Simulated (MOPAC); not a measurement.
**CH5FO2Si (SMILES CO[SiH](O)F) at MNDO**

Wanted: a structure relaxation of CH5FO2Si. 

The calculation is run with MOPAC 23.2.5.

4 further runs of the same task are left out: 1 that didn't finish, 3 set aside as unsound or not needed.

## Step 1: The structure to begin with

The species is CH5FO2Si (10 atoms), meant as a singlet with charge 0. As SMILES, `CO[SiH](O)F`. All atoms were displaced at random from a relaxed shape. The run starts from this shape.

Bond lengths: C1–O2 1.423 Å, O2–Si3 1.634 Å, Si3–O4 1.613 Å, Si3–F5 1.631 Å, C1–H6 1.108 Å, C1–H7 1.099 Å, C1–H8 1.090 Å, Si3–H9 1.462 Å, O4–H10 0.940 Å. Some angles: C1–O2–Si3 125.2°, O2–Si3–O4 107.8°, O2–Si3–F5 106.6°, O4–Si3–F5 110.7°, O2–C1–H6 111.8°, O2–C1–H7 110.4°, O2–C1–H8 107.1°, O2–Si3–H9 114.8°, O4–Si3–H9 110.0°, F5–Si3–H9 106.9°.

## Step 2: A structure relaxation at MNDO

Contents of calc.mop:

```
MNDO CYCLES=300 DISP MULLIK GRADIENTS EF GNORM=0.01 AUX(PRECISION=6) THREADS=1
CH5FO2Si

C -1.552461 1 0.309912 1 -0.319928 1
O -0.453075 1 -0.499429 1 0.082941 1
Si 1.120761 1 -0.079159 1 -0.040452 1
O 1.989273 1 -1.186942 1 0.746701 1
F 1.269492 1 1.381852 1 0.669979 1
H -1.540391 1 0.507210 1 -1.410095 1
H -1.548968 1 1.262144 1 0.227946 1
H -2.461730 1 -0.238341 1 -0.072801 1
H 1.612913 1 0.063253 1 -1.410234 1
H 1.655926 1 -1.574496 1 1.534967 1
```

On the command line:

```sh
$ mopac calc.mop
```

calc.out:

```text
MOPAC v23.2.5
MNDO CALCULATION RESULTS
[...]
 *  GNORM      - EXIT WHEN GRADIENT NORM DROPS BELOW 0.010
[...]
           Empirical Formula: C H5 O2 Si F  =    10 atoms
      MOLECULAR POINT GROUP   :   C1
[...]
 CYCLE:     1 TIME:   0.000 TIME LEFT:  2.00D  GRAD.:   146.642 HEAT: -245.0162
[...]
 CYCLE:   134 TIME:   0.004 TIME LEFT:  2.00D  GRAD.:     0.072 HEAT: -252.3526
[...]
     SCF FIELD WAS ACHIEVED
[...]
                              SUM =       -252.35260 KCAL/MOL = FINAL HEAT OF FORMATION
          TOTAL ENERGY            =      -1415.62735 EV
          ELECTRONIC ENERGY       =      -3857.81818 EV
          CORE-CORE REPULSION     =       2442.19083 EV
          COSMO AREA              =        120.10 SQUARE ANGSTROMS
          COSMO VOLUME            =        107.13 CUBIC ANGSTROMS
          GRADIENT NORM           =          0.07223          =       0.02284 PER ATOM
          IONIZATION POTENTIAL    =         11.480574 EV
          HOMO LUMO ENERGIES (EV) =        -11.481  1.567
          NO. OF FILLED LEVELS    =         16
          MOLECULAR WEIGHT        =         96.1332         POINT GROUP:  C1
[...]
                             CARTESIAN COORDINATES
   1    C       -1.621855276     0.205655407    -0.371001207
   2    O       -0.469854222    -0.290918807     0.169641936
   3   Si        1.146795545     0.003651132    -0.062740177
   4    O        1.939045801    -1.229251589     0.692814800
   5    F        1.450500508     1.322075673     0.787132534
   6    H       -1.653132230     0.071388912    -1.484895354
   7    H       -1.747308944     1.300396194    -0.163746457
   8    H       -2.502013532    -0.329919468     0.062901036
   9    H        1.516468774     0.125029058    -1.384918459
  10    H        1.686961981    -1.627012444     1.495030257
           Empirical Formula: C H5 O2 Si F  =    10 atoms
[...]
              NET ATOMIC CHARGES AND DIPOLE CONTRIBUTIONS
  ATOM NO.   TYPE          CHARGE      No. of ELECS.   s-Pop       p-Pop
    1          C           0.291146        3.7089     1.20775     2.50110
    2          O          -0.696172        6.6962     1.78191     4.91426
    3         Si           1.734170        2.2658     0.86067     1.40516
    4          O          -0.668029        6.6680     1.78326     4.88477
    5          F          -0.525968        7.5260     1.86808     5.65788
    6          H          -0.049005        1.0490     1.04901
    7          H          -0.039828        1.0398     1.03983
    8          H          -0.006352        1.0064     1.00635
    9          H          -0.260108        1.2601     1.26011
   10          H           0.220146        0.7799     0.77985
 DIPOLE           X         Y         Z       TOTAL
 POINT-CHG.    -0.342    -0.237    -2.130     2.170
 HYBRID        -0.540     0.056     0.615     0.820
 SUM           -0.882    -0.181    -1.515     1.762
[...]
 * JOB ENDED NORMALLY *
[...]
```

It took 0.16 s on 1 thread of Intel Xeon 6975P-C (Granite Rapids), shared host.

The path in brief:

| step | energy from the first frame kept (eV) | largest force (eV/Å) |
| --- | --- | --- |
| 0 | 0.0000 | 3.7050 |
| 6 | -0.2798 | 0.4292 |
| 12 | -0.3034 | 0.1249 |
| 18 | -0.3138 | 0.0727 |
| 24 | -0.3160 | 0.0289 |
| 30 | -0.3165 | 0.0193 |
| 36 | -0.3172 | 0.0304 |
| 42 | -0.3172 | 0.0082 |
| 48 | -0.3174 | 0.0084 |
| 54 | -0.3175 | 0.0036 |
| 60 | -0.3175 | 0.0096 |
| 66 | -0.3176 | 0.0689 |
| 72 | -0.3178 | 0.0507 |
| 78 | -0.3178 | 0.0091 |
| 84 | -0.3178 | 0.0168 |
| 90 | -0.3178 | 0.0686 |
| 96 | -0.3179 | 0.0696 |
| 102 | -0.3181 | 0.0102 |
| 108 | -0.3181 | 0.0052 |
| 114 | -0.3178 | 0.1732 |
| 120 | -0.3181 | 0.0020 |
| 126 | -0.3181 | 0.0233 |
| 132 | -0.3179 | 0.0511 |
| 133 | -0.3181 | 0.0015 |

After the run. Bond lengths: C1–O2 1.366 Å, O2–Si3 1.660 Å, Si3–O4 1.649 Å, Si3–F5 1.598 Å, C1–H6 1.122 Å, C1–H7 1.121 Å, C1–H8 1.118 Å, Si3–H9 1.378 Å, O4–H10 0.930 Å. Some angles: C1–O2–Si3 134.6°, O2–Si3–O4 105.7°, O2–Si3–F5 104.9°, O4–Si3–F5 106.4°, O2–C1–H6 111.9°, O2–C1–H7 112.1°, O2–C1–H8 109.6°, O2–Si3–H9 114.3°, O4–Si3–H9 112.1°, F5–Si3–H9 112.7°.

## Step 3: Results

Level: MNDO.

| quantity | value |
| --- | --- |
| total energy at the end | -52.02335 Eh |
| dipole moment | 1.76 D |
| HOMO energy | -11.48 eV |
| LUMO energy | 1.57 eV |
| HOMO–LUMO gap | 13.05 eV |
| heat of formation | -252.4 kcal/mol |

At the final geometry: Bond lengths: C1–O2 1.366 Å, O2–Si3 1.660 Å, Si3–O4 1.649 Å, Si3–F5 1.598 Å, C1–H6 1.122 Å, C1–H7 1.121 Å, C1–H8 1.118 Å, Si3–H9 1.378 Å, O4–H10 0.930 Å. Some angles: C1–O2–Si3 134.6°, O2–Si3–O4 105.7°, O2–Si3–F5 104.9°, O4–Si3–F5 106.4°, O2–C1–H6 111.9°, O2–C1–H7 112.1°, O2–C1–H8 109.6°, O2–Si3–H9 114.3°, O4–Si3–H9 112.1°, F5–Si3–H9 112.7°. The optimisation took 133 steps and changed the energy by -0.318 eV.
